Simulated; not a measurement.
# ZrSnTe4: one candidate of a structure search, part 2 of 2

The task: take a trial cell of ZrSnTe4 to zero force and stress.

DFT PBE, scalar-relativistic, plane waves, PAW. The steps go on from the part before.

## Step 4: Final relaxation

Input file input.yaml:

```yaml
crystal:
  lattice:
    - [0.0, 4.49572963, 4.49572963]
    - [4.49572963, 0.0, 4.49572963]
    - [4.49572963, 4.49572963, 0.0]
  atoms:
    - { symbol: Zr, position: [0.0, 0.0, 0.0] }
    - { symbol: Sn, position: [0.75, 0.75, 0.75] }
    - { symbol: Te, position: [0.86860982, 0.37713006, 0.37713006] }
    - { symbol: Te, position: [0.37713006, 0.37713006, 0.37713006] }
    - { symbol: Te, position: [0.37713006, 0.86860982, 0.37713006] }
    - { symbol: Te, position: [0.37713006, 0.37713006, 0.86860982] }
basis:
  ecutwfc: 420
kpoints:
  mp_grid: { grid: [8, 8, 8] }
hamiltonian:
  xc: pbe
scf:
  occupations: { method: gaussian, width: 0.1 }
output:
  forces: true
  stress: true
  eigenvalues: true
relax:
  adjacent_minimum: "off"
  f_tol: 0.01
  max_steps: 80
  cell: { stress_tol: 0.05 }
```

Command:

```sh
dft run input.yaml --threads 1 --pin off --max-ram 2560MiB --backend cpu --events-out ev --progress --plain --runs-dir out
```

The log of the run:

```text
Warning: RAYON_NUM_THREADS=1 ignored (pool sized by the plan → 1); use --threads N
Engine: dft, x86_64-unknown-linux-gnu
Pseudopotentials: kind: paw
Pseudopotential: Zr, paw, valence charge 12, recommended cutoff 420 eV (normal), Zr.paw
Pseudopotential: Sn, paw, valence charge 14, recommended cutoff 420 eV (normal), Sn.paw
Pseudopotential: Te, paw, valence charge 16, recommended cutoff 420 eV (normal), Te.paw
Functional definition: PBE
  parameter kappa = 0.804
  parameter beta = 0.06672455060314922
  exchange = pbe_x(kappa = kappa, mu = beta*pi^2/3)
  correlation = pbe_c(beta = beta)
Crystal: 6 atoms, lattice volume = 181.732 Å³
Basis set: ecut = 420 eV, 3527 PW (Γ), exchange–correlation on 90×90×90 points (8 copies of the dense FFT grid, shifted against one another)
Bands: 54, of which v1, the nominal top of the filled ones, is band 45 counted from 1 (44 counted from 0)
Symmetry: 24 space group operations
Space group: F-43m (ITA 216), of the structure as read, at distance tolerance 5.7e-5 Å
k-points: 29 of 512 (time reversal used)
Non-local potential: Zr, projectors of the file, l = 0: 3, l = 1: 2, l = 2: 2, l = 3: 2
Non-local potential: Sn, projectors of the file, l = 0: 2, l = 1: 2, l = 2: 2, l = 3: 2
Non-local potential: Te, projectors of the file, l = 0: 2, l = 1: 2, l = 2: 2, l = 3: 2
PAW form: soft (Blöchl's): semilocal exchange-correlation on the pseudo side does not see the compensation charge
PAW one-centre angular grid: Zr, 590 points (default); XC on 64 Gauss nodes
PAW one-centre angular grid: Sn, 590 points (default); XC on 64 Gauss nodes
PAW one-centre angular grid: Te, 590 points (default); XC on 64 Gauss nodes
Initial density: superposition of atomic densities (neutral atoms: chi_scale 0, normalization atom), corrected by the library's trained network
Initial wavefunctions: pseudopotential atomic-orbital guess
Functional: x = pbe(κ = 0.804, μ = 0.2195149727645171), c = pbe(β = 0.06672455060314922)
SCF iter   1: F=—  HF=-38124.600460 eV  |F-HF|=—  |Δ(HF+E_count)|=         —  Δρ=1.74e-3  dr2=6.73e-3  ethr=1.77e-3  ⟨swp⟩=7.2  Hψ=6289  notcnv=0
preconditioner: auto → Kerker (q_TF=auto, 2.427 Å⁻¹)  [metal: Δε(μ)=0.006 eV  Ē_g=6.435 eV  σ=0.100 eV  W_gap=0.03  n_scr=58 (ndim 8)  ℏωp=15.6 eV  f_vac=0.000  D(μ)=7.02/eV (n_scr^D=58)]
SCF iter   2: F=—  HF=-38124.600926 eV  |F-HF|=—  |Δ(HF+E_count)|=   4.66e-4  Δρ=1.05e-3  dr2=2.33e-3  ethr=7.47e-6  ⟨swp⟩=2.5  Hψ=3066  notcnv=0
SCF iter   3: F=—  HF=-38124.601419 eV  |F-HF|=—  |Δ(HF+E_count)|=   4.93e-4  Δρ=3.34e-4  dr2=3.43e-4  ethr=2.58e-6  ⟨swp⟩=2.0  Hψ=1980  notcnv=0
SCF iter   4: F=—  HF=-38124.601398 eV  |F-HF|=—  |Δ(HF+E_count)|=   2.15e-5  Δρ=1.55e-4  dr2=9.25e-5  ethr=3.81e-7  ⟨swp⟩=2.1  Hψ=1837  notcnv=0
SCF iter   5: F=—  HF=-38124.601432 eV  |F-HF|=—  |Δ(HF+E_count)|=   3.39e-5  Δρ=6.31e-5  dr2=1.44e-5  ethr=1.03e-7  ⟨swp⟩=1.4  Hψ=1538  notcnv=0
SCF iter   6: F=—  HF=-38124.601430 eV  |F-HF|=—  |Δ(HF+E_count)|=   1.19e-6  Δρ=9.30e-6  dr2=2.59e-7  ethr=1.60e-8  ⟨swp⟩=2.2  Hψ=2248  notcnv=0
SCF iter   7: F=-38124.601431 eV  HF=-38124.601431 eV  |F-HF|=4.47e-9  |Δ(HF+E_count)|=   2.38e-8  Δρ=1.99e-6  dr2=7.77e-9  ethr=1.11e-10  ⟨swp⟩=10.1  Hψ=7007  notcnv=0
SCF 1 converged in 7 iterations: F = -38124.601431 eV  dr2 = 7.77e-9
relax step   1: F+E_penalty+E_count = -38124.60143051 eV  Δ(F+E_penalty+E_count) = +0.000e0 eV  max|allowed force component| = 3.660e-1 eV/Å  Δτ_max = 0.0000 Å  P = -2.101 GPa  Ω = 181.732 Å³  (7 SCF iters, dr2 threshold 1.00e-7 eV, accepted)
Crystal: 6 atoms, lattice volume = 171.528 Å³
Basis set: ecut = 420 eV, 3383 PW (Γ), exchange–correlation on 90×90×90 points (8 copies of the dense FFT grid, shifted against one another)
Initial density: handed on by an earlier stage of this run
Initial wavefunctions: those handed on with the density
iter 1 solved again at ethr=4.24e-4 eV; its pass at ethr=3.10e-3 eV (dr2=3.81e-1 eV) is discarded
SCF iter   1: F=—  HF=-38124.692509 eV  |F-HF|=—  |Δ(HF+E_count)|=         —  Δρ=7.03e-3  dr2=3.78e-1  ethr=4.24e-4  ⟨swp⟩=1.0  Hψ=8586  notcnv=0
preconditioner: auto → Kerker (q_TF=auto, 2.450 Å⁻¹)  [metal: Δε(μ)=0.015 eV  Ē_g=6.665 eV  σ=0.100 eV  W_gap=0.09  n_scr=50 (ndim 8)  ℏωp=16.0 eV  f_vac=0.000  D(μ)=7.46/eV (n_scr^D=58)]
SCF iter   2: F=—  HF=-38124.668542 eV  |F-HF|=—  |Δ(HF+E_count)|=   2.40e-2  Δρ=3.96e-3  dr2=1.22e-1  ethr=4.20e-4  ⟨swp⟩=1.0  Hψ=1566  notcnv=0
SCF iter   3: F=—  HF=-38124.656376 eV  |F-HF|=—  |Δ(HF+E_count)|=   1.22e-2  Δρ=4.77e-4  dr2=1.06e-3  ethr=1.35e-4  ⟨swp⟩=1.4  Hψ=1579  notcnv=0
SCF iter   4: F=—  HF=-38124.656482 eV  |F-HF|=—  |Δ(HF+E_count)|=   1.06e-4  Δρ=1.35e-4  dr2=6.60e-5  ethr=1.18e-6  ⟨swp⟩=2.0  Hψ=1928  notcnv=0
SCF iter   5: F=—  HF=-38124.656520 eV  |F-HF|=—  |Δ(HF+E_count)|=   3.78e-5  Δρ=4.39e-5  dr2=6.03e-6  ethr=7.34e-8  ⟨swp⟩=2.9  Hψ=3014  notcnv=0
SCF iter   6: F=-38124.656520 eV  HF=-38124.656520 eV  |F-HF|=1.14e-7  |Δ(HF+E_count)|=   2.77e-8  Δρ=9.75e-6  dr2=2.38e-7  ethr=6.67e-10  ⟨swp⟩=7.9  Hψ=7547  notcnv=0
SCF 2 converged in 6 iterations: F = -38124.656520 eV  dr2 = 2.38e-7
relax step   2: F+E_penalty+E_count = -38124.65651984 eV  Δ(F+E_penalty+E_count) = -5.509e-2 eV  max|allowed force component| = 4.298e-1 eV/Å  Δτ_max = 0.0831 Å  P = +0.811 GPa  Ω = 171.528 Å³  energy of the carried Pulay correction = +1.713e-3 eV  (6 SCF iters, dr2 threshold 6.00e-7 eV, accepted)
Crystal: 6 atoms, lattice volume = 173.909 Å³
Basis set: ecut = 420 eV, 3479 PW (Γ), exchange–correlation on 90×90×90 points (8 copies of the dense FFT grid, shifted against one another)
iter 1 solved again at ethr=2.89e-5 eV; its pass at ethr=3.10e-3 eV (dr2=2.61e-2 eV) is discarded
SCF iter   1: F=—  HF=-38124.720735 eV  |F-HF|=—  |Δ(HF+E_count)|=         —  Δρ=2.21e-3  dr2=3.38e-2  ethr=2.89e-5  ⟨swp⟩=1.7  Hψ=7174  notcnv=0
eigensolver tolerance schedule calibrated: the retry pair's looser diagonalisation under-reported the residual by θ = 0.23 (0.11/decade); ethr = c·dr2/N_el runs at the constant in force after the calibration composes with the one it found (an armed cap, an earlier calibration), c = 7.8e-2
preconditioner: auto → Kerker (q_TF=auto, 2.445 Å⁻¹)  [metal: Δε(μ)=0.013 eV  Ē_g=6.679 eV  σ=0.100 eV  W_gap=0.07  n_scr=50 (ndim 8)  ℏωp=15.9 eV  f_vac=0.000  D(μ)=6.75/eV (n_scr^D=58)]
SCF iter   2: F=—  HF=-38124.718443 eV  |F-HF|=—  |Δ(HF+E_count)|=   2.29e-3  Δρ=1.26e-3  dr2=1.08e-2  ethr=2.89e-5  ⟨swp⟩=1.1  Hψ=1569  notcnv=0
SCF iter   3: F=—  HF=-38124.717394 eV  |F-HF|=—  |Δ(HF+E_count)|=   1.05e-3  Δρ=1.74e-4  dr2=1.12e-4  ethr=9.33e-6  ⟨swp⟩=1.8  Hψ=1624  notcnv=0
SCF iter   4: F=—  HF=-38124.717448 eV  |F-HF|=—  |Δ(HF+E_count)|=   5.46e-5  Δρ=5.63e-5  dr2=7.18e-6  ethr=9.71e-8  ⟨swp⟩=3.1  Hψ=2237  notcnv=0
iter 5 did not close the SCF: its close was put off for the readings that it lacked (scf_convergence_deferred on its scf_iter line)
SCF iter   5: F=-38124.717448 eV  HF=-38124.717448 eV  |F-HF|=8.90e-8  |Δ(HF+E_count)|=   6.83e-7  Δρ=1.77e-5  dr2=5.56e-7  ethr=6.22e-9  ⟨swp⟩=2.0  Hψ=2852  notcnv=0
SCF iter   6: F=-38124.717448 eV  HF=-38124.717448 eV  |F-HF|=1.67e-8  |Δ(HF+E_count)|=   1.40e-7  Δρ=3.02e-6  dr2=3.48e-8  ethr=4.82e-10  ⟨swp⟩=4.9  Hψ=7340  notcnv=0
SCF 3 converged in 6 iterations: F = -38124.717448 eV  dr2 = 3.48e-8
relax step   3: F+E_penalty+E_count = -38124.71744793 eV  Δ(F+E_penalty+E_count) = -6.093e-2 eV  max|allowed force component| = 5.090e-2 eV/Å  Δτ_max = 0.0457 Å  P = -0.170 GPa  Ω = 173.909 Å³  energy of the carried Pulay correction = +1.299e-3 eV  (6 SCF iters, dr2 threshold 6.00e-7 eV, accepted)
Crystal: 6 atoms, lattice volume = 173.447 Å³
iter 1 solved again at ethr=1.02e-6 eV; its pass at ethr=3.10e-3 eV (dr2=9.20e-4 eV) is discarded
SCF iter   1: F=—  HF=-38124.718735 eV  |F-HF|=—  |Δ(HF+E_count)|=         —  Δρ=3.39e-4  dr2=8.79e-4  ethr=1.02e-6  ⟨swp⟩=2.9  Hψ=6769  notcnv=0
preconditioner: auto → Kerker (q_TF=auto, 2.446 Å⁻¹)  [metal: Δε(μ)=0.016 eV  Ē_g=6.658 eV  σ=0.100 eV  W_gap=0.09  n_scr=50 (ndim 8)  ℏωp=15.9 eV  f_vac=0.000  D(μ)=6.91/eV (n_scr^D=58)]
SCF iter   2: F=—  HF=-38124.718683 eV  |F-HF|=—  |Δ(HF+E_count)|=   5.13e-5  Δρ=1.89e-4  dr2=2.75e-4  ethr=9.77e-7  ⟨swp⟩=1.0  Hψ=1566  notcnv=0
SCF iter   3: F=—  HF=-38124.718656 eV  |F-HF|=—  |Δ(HF+E_count)|=   2.74e-5  Δρ=2.27e-5  dr2=2.26e-6  ethr=3.05e-7  ⟨swp⟩=1.4  Hψ=1579  notcnv=0
SCF iter   4: F=—  HF=-38124.718697 eV  |F-HF|=—  |Δ(HF+E_count)|=   4.16e-5  Δρ=6.56e-6  dr2=1.23e-7  ethr=2.51e-9  ⟨swp⟩=2.6  Hψ=2089  notcnv=0
iter 5 did not close the SCF: its close was put off for the readings that it lacked (scf_convergence_deferred on its scf_iter line)
SCF iter   5: F=-38124.718697 eV  HF=-38124.718697 eV  |F-HF|=2.02e-9  |Δ(HF+E_count)|=   2.47e-8  Δρ=2.18e-6  dr2=1.27e-8  ethr=1.37e-10  ⟨swp⟩=2.1  Hψ=2880  notcnv=0
SCF iter   6: F=-38124.718697 eV  HF=-38124.718697 eV  |F-HF|=5.09e-11  |Δ(HF+E_count)|=   1.38e-9  Δρ=4.28e-7  dr2=4.33e-10  ethr=1.41e-11  ⟨swp⟩=3.2  Hψ=5395  notcnv=0
SCF 4 converged in 6 iterations: F = -38124.718697 eV  dr2 = 4.33e-10
relax step   4: F+E_penalty+E_count = -38124.71869748 eV  Δ(F+E_penalty+E_count) = -1.250e-3 eV  max|allowed force component| = 3.195e-3 eV/Å  Δτ_max = 0.0048 Å  P = -0.027 GPa  Ω = 173.447 Å³  energy of the carried Pulay correction = +1.378e-3 eV  (6 SCF iters, dr2 threshold 1.62e-7 eV, accepted)
Initial wavefunctions: pseudopotential atomic-orbital guess (no wavefunctions were taken with the density)
iter 1 solved again at ethr=5.86e-7 eV; its pass at ethr=3.10e-3 eV (dr2=5.27e-4 eV) is discarded
SCF iter   1: F=—  HF=-38124.717303 eV  |F-HF|=—  |Δ(HF+E_count)|=         —  Δρ=4.29e-5  dr2=4.54e-7  ethr=5.86e-7  ⟨swp⟩=3.7  Hψ=9998  notcnv=0
eigensolver tolerance schedule: the retry pair's looser diagonalisation over-reported the residual by 1159.46 of it (diagonalisation noise at 0.28 of the residual, at the tolerance the schedule requests for it); recorded, not acted on — ethr = c·dr2/N_el stays at c = 1.0e-1
preconditioner: auto → Kerker (q_TF=auto, 2.446 Å⁻¹)  [metal: Δε(μ)=0.017 eV  Ē_g=6.662 eV  σ=0.100 eV  W_gap=0.09  n_scr=50 (ndim 8)  ℏωp=15.9 eV  f_vac=0.000  D(μ)=6.89/eV (n_scr^D=58)]
SCF iter   2: F=—  HF=-38124.717352 eV  |F-HF|=—  |Δ(HF+E_count)|=   4.91e-5  Δρ=2.19e-5  dr2=1.23e-7  ethr=5.05e-10  ⟨swp⟩=2.9  Hψ=3162  notcnv=0
SCF iter   3: F=—  HF=-38124.717352 eV  |F-HF|=—  |Δ(HF+E_count)|=   2.72e-7  Δρ=4.57e-6  dr2=1.15e-8  ethr=1.37e-10  ⟨swp⟩=2.1  Hψ=2840  notcnv=0
SCF iter   4: F=—  HF=-38124.717352 eV  |F-HF|=—  |Δ(HF+E_count)|=   8.53e-9  Δρ=4.80e-7  dr2=6.55e-10  ethr=1.28e-11  ⟨swp⟩=2.6  Hψ=2693  notcnv=0
SCF iter   5: F=—  HF=-38124.717352 eV  |F-HF|=—  |Δ(HF+E_count)|=  2.62e-10  Δρ=1.74e-7  dr2=6.62e-11  ethr=1.00e-12  ⟨swp⟩=2.0  Hψ=2155  notcnv=0
SCF iter   6: F=-38124.717352 eV  HF=-38124.717352 eV  |F-HF|=7.28e-12  |Δ(HF+E_count)|=  2.18e-11  Δρ=3.45e-8  dr2=4.59e-12  ethr=1.00e-12  ⟨swp⟩=5.8  Hψ=5714  notcnv=0
SCF 5 converged in 6 iterations: F = -38124.717352 eV  dr2 = 4.59e-12
relax step   5: F+E_penalty+E_count = -38124.71735187 eV  Δ(F+E_penalty+E_count) = +1.346e-3 eV  max|allowed force component| = 3.199e-3 eV/Å  Δτ_max = 0.0000 Å  P = -0.029 GPa  Ω = 173.447 Å³  stress off target by 2.88e-2 GPa  SCF on the basis re-selected at this cell (its energy is not comparable with the rows above)  (6 SCF iters)
basis re-selected at this cell: Δ(F+E_penalty+E_count) = +1.346e-3 eV, ΔP = -0.001 GPa vs the last step (what re-selecting the basis moved, of the pressure what is left beyond the Pulay correction that the steps carried, after the strain that the cell walked since its last selection, with what the two solves' SCF thresholds leave and, on support functions, any second-order correction that the steps lacked; it is no measure of the basis error at this ecutwfc). This SCF's stress stands 2.88e-2 GPa from its target on what of the cell is left free (relax.cell.stress_tol is 5.00e-2 GPa) and its largest allowed force component is 3.20e-3 eV/Å (relax.f_tol is 1.00e-2 eV/Å): within both
SCF converged after 6 iterations
Free energy (F): -38124.717352 eV
Harris-Foulkes:  -38124.717352 eV  (|F-HF|=7.28e-12)
Internal energy: -38124.682921 eV  (E = F + TS)
E sigma→0 (E₀):  -38124.700137 eV
Entropy (-TS):   -0.034430 eV (-5.738 meV/atom)
Fermi energy:    11.379885 eV
--- Per-component energies (eV) ---
  E_band       = -1146.030436
  E_kinetic    = 1235.014951
  E_local      = -6208.255431  (includes V_loc(G=0)·N_el)
  E_nonlocal   = -1193.850497
  E_hartree    = 3834.962822
  E_xc         = -1039.743494
  E_vxc        = -700.983526  (∫ρ·V_xc dr)
  E_paw        = -25735.194073  (= ΣΔE_a)
  E_vpaw       = -1947.880965  (= ΣTr[D̂ρ^β])
  E_aug_tail   = -0.000672  (compensation charges beyond the density's cutoff)
  E_ewald      = -9017.616527
  E_smearing   = -0.034430  (= −TS)
  E_closure    = 0.000000  (closes the sum)
  Σ components = -38124.717352   (vs F -38124.717352, Δ=0.00e0)
--- Forces (eV/Å), atoms counted from 1 ---
  atom   1  Zr    -0.00000000     0.00000000    -0.00000000
  atom   2  Sn    -0.00000000     0.00000000    -0.00000000
  atom   3  Te    -0.00319904     0.00319904     0.00319904
  atom   4  Te    -0.00319904    -0.00319904    -0.00319904
  atom   5  Te     0.00319904    -0.00319904     0.00319904
  atom   6  Te     0.00319904     0.00319904    -0.00319904
  max |Σ_I F_I| component: 1.15e-16 eV/Å
--- Stress (GPa, compression-positive) ---
       -0.028847       0.000000       0.000000
        0.000000      -0.028847      -0.000000
        0.000000      -0.000000      -0.028847
  P = ⅓ Tr σ = -0.0288 GPa (-0.288 kbar)
--- Band table (eV; the first three rows and the last of 29) ---
  k-point 0: bands = ["-39.1922", "-26.4015", "-26.3698", "-26.3698", "-26.3698", "-26.3616", "-26.3616", "-26.3143", "-26.3143", "-26.3143", "-26.2878", "-26.2878", "-26.2878", "-26.2716", "-26.2716", "-26.2716", "-26.2604", "-26.2604", "-26.2466", "-26.2466", "-26.2466", "-17.1321", "-17.1321", "-17.1321", "-10.2049", "-10.2049", "-10.2049", "-10.2049", "-10.2049", "-3.0286", "0.6871", "0.6871", "0.6871", "3.5810", "4.9037", "5.7903", "5.7903", "5.7903", "7.1386", "7.1386", "10.5590", "10.5590", "10.5590", "11.7153", "12.3479", "12.3479", "12.3479", "12.5659", "12.5659", "12.5659", "12.5720", "12.5720", "13.5615", "13.5615"]
  k-point 1: bands = ["-39.1922", "-26.3995", "-26.3690", "-26.3684", "-26.3684", "-26.3599", "-26.3599", "-26.3170", "-26.3145", "-26.3145", "-26.2897", "-26.2897", "-26.2878", "-26.2716", "-26.2711", "-26.2711", "-26.2606", "-26.2606", "-26.2479", "-26.2479", "-26.2466", "-17.1321", "-17.1321", "-17.1321", "-10.2049", "-10.2049", "-10.2049", "-10.2048", "-10.2048", "-2.9646", "0.4000", "0.6681", "0.6681", "3.8700", "4.6942", "5.8828", "5.8828", "6.1921", "7.1613", "7.1613", "10.1995", "10.6106", "10.6106", "11.9187", "11.9187", "11.9911", "12.4389", "12.4389", "12.5806", "12.6770", "12.8149", "12.8149", "12.9839", "13.5746"]
  k-point 2: bands = ["-39.1922", "-26.3948", "-26.3664", "-26.3664", "-26.3660", "-26.3533", "-26.3533", "-26.3246", "-26.3156", "-26.3156", "-26.2950", "-26.2950", "-26.2878", "-26.2717", "-26.2695", "-26.2695", "-26.2611", "-26.2611", "-26.2512", "-26.2512", "-26.2466", "-17.1324", "-17.1321", "-17.1321", "-10.2050", "-10.2050", "-10.2050", "-10.2048", "-10.2048", "-2.7831", "-0.1891", "0.6237", "0.6237", "4.1072", "4.8226", "6.0823", "6.0823", "6.9013", "7.3132", "7.3132", "9.9775", "10.3983", "10.3983", "11.4670", "11.5244", "11.5244", "12.1679", "12.2711", "12.2711", "12.6170", "12.8277", "12.8277", "13.8804", "13.8804"]
  k-point 28: bands = ["-39.1922", "-26.3720", "-26.3695", "-26.3574", "-26.3567", "-26.3373", "-26.3347", "-26.3344", "-26.3329", "-26.3135", "-26.3117", "-26.3022", "-26.3022", "-26.2687", "-26.2683", "-26.2638", "-26.2630", "-26.2604", "-26.2594", "-26.2541", "-26.2541", "-17.1325", "-17.1324", "-17.1323", "-10.2051", "-10.2051", "-10.2048", "-10.2048", "-10.2046", "-1.7784", "-1.6696", "0.3640", "0.3840", "4.1220", "6.1548", "6.2732", "6.4695", "8.2668", "8.3363", "8.6508", "8.7280", "8.8800", "10.5224", "10.7465", "11.0574", "11.3381", "11.6575", "11.6840", "12.2414", "12.5504", "12.6534", "12.8993", "13.0652", "13.5091"]
--- Relaxed structure (4 steps of the walk, 4 accepted, 1 SCFs on fresh bases) ---
  F+E_penalty+E_count = -38124.71735187 eV   max|allowed force component| = 3.199e-3 eV/Å   (the final SCF, on the basis selected at the relaxed cell)
  cell:  # Å, volume = 173.4471 Å³
    - [-1.2330800319607326e-32, 4.426349403083979, 4.426349403083979]
    - [4.426349403083979, -1.1209818472370296e-32, 4.426349403083979]
    - [4.426349403083979, 4.426349403083979, -1.3553689607502268e-32]
  atoms:
    - { symbol: Zr, position: [-6.511392157964041e-19, 5.225191237872375e-19, -8.038755750573813e-21] }
    - { symbol: Sn, position: [0.7499999999999999, 0.7499999999999999, 0.7499999999999999] }
    - { symbol: Te, position: [0.8767468959031941, 0.3744177013656019, 0.3744177013656018] }
    - { symbol: Te, position: [0.3744177013656019, 0.3744177013656019, 0.3744177013656019] }
    - { symbol: Te, position: [0.3744177013656019, 0.8767468959031941, 0.3744177013656018] }
    - { symbol: Te, position: [0.3744177013656019, 0.3744177013656019, 0.8767468959031941] }
```

Run time: 4 min. Hardware: 1 thread of Intel Xeon at 2.50GHz (Skylake/Cascade Lake), shared host; peak memory 0.59 GiB.

Step by step:

| step | energy from step 1 (eV/cell) | largest force component (eV/Å) | pressure (GPa) | volume (Å³) |
| --- | --- | --- | --- | --- |
| 1 | 0.0000 | 0.3660 | -2.10 | 181.73 |
| 2 | -0.0551 | 0.4298 | 0.81 | 171.53 |
| 3 | -0.1160 | 0.0509 | -0.17 | 173.91 |
| 4 | -0.1173 | 0.0032 | -0.03 | 173.45 |
| 5 | -0.1159 | 0.0032 | -0.03 | 173.45 |

Step 1 is the start. Step 5 repeats the geometry before it on a plane-wave basis chosen anew for that cell, so its energy need not be comparable with the rows above.

Lengths and angles in the start's conventional setting:

|  | before | after | change |
| --- | --- | --- | --- |
| a (Å) | 8.991 | 8.853 | -1.5 % |
| b (Å) | 8.991 | 8.853 | -1.5 % |
| c (Å) | 8.991 | 8.853 | -1.5 % |
| volume (Å³/atom) | 30.29 | 28.91 | -4.6 % |
| shortest distance (Å) | 3.125 | 3.115 | -0.3 % |
| space group (0.01 Å) | F-43m | F-43m | same |

The run keeps the 24 symmetry operations of the start, so it could not have lowered the symmetry.

## Step 5: What came out

The summary covers parts 1 to 2. Changes of volume or cell count from the first structure of part 1.

| quantity | value |
| --- | --- |
| symmetry at the end (tolerance 0.05 Å) | space group F-43m (No. 216) |
| conventional cell | a = 8.853 Å, b = 8.853 Å, c = 8.853 Å, α = 90.00°, β = 90.00°, γ = 90.00° |
| volume | 28.91 Å³/atom |
| energy over the elements, grey Sn | +0.53 eV/atom |
| gap on the mesh | none (metal) |

What this shows: The space group F-43m (No. 216) is kept, and the volume per atom shrinks by 4.6 % from the first guess. The formation energy is positive, so the separate elements lie lower. No finished test with a distortion of lower symmetry is shown, so the end may be a saddle point. Spin-orbit coupling is left out for Te. Other magnetic orders were not searched.
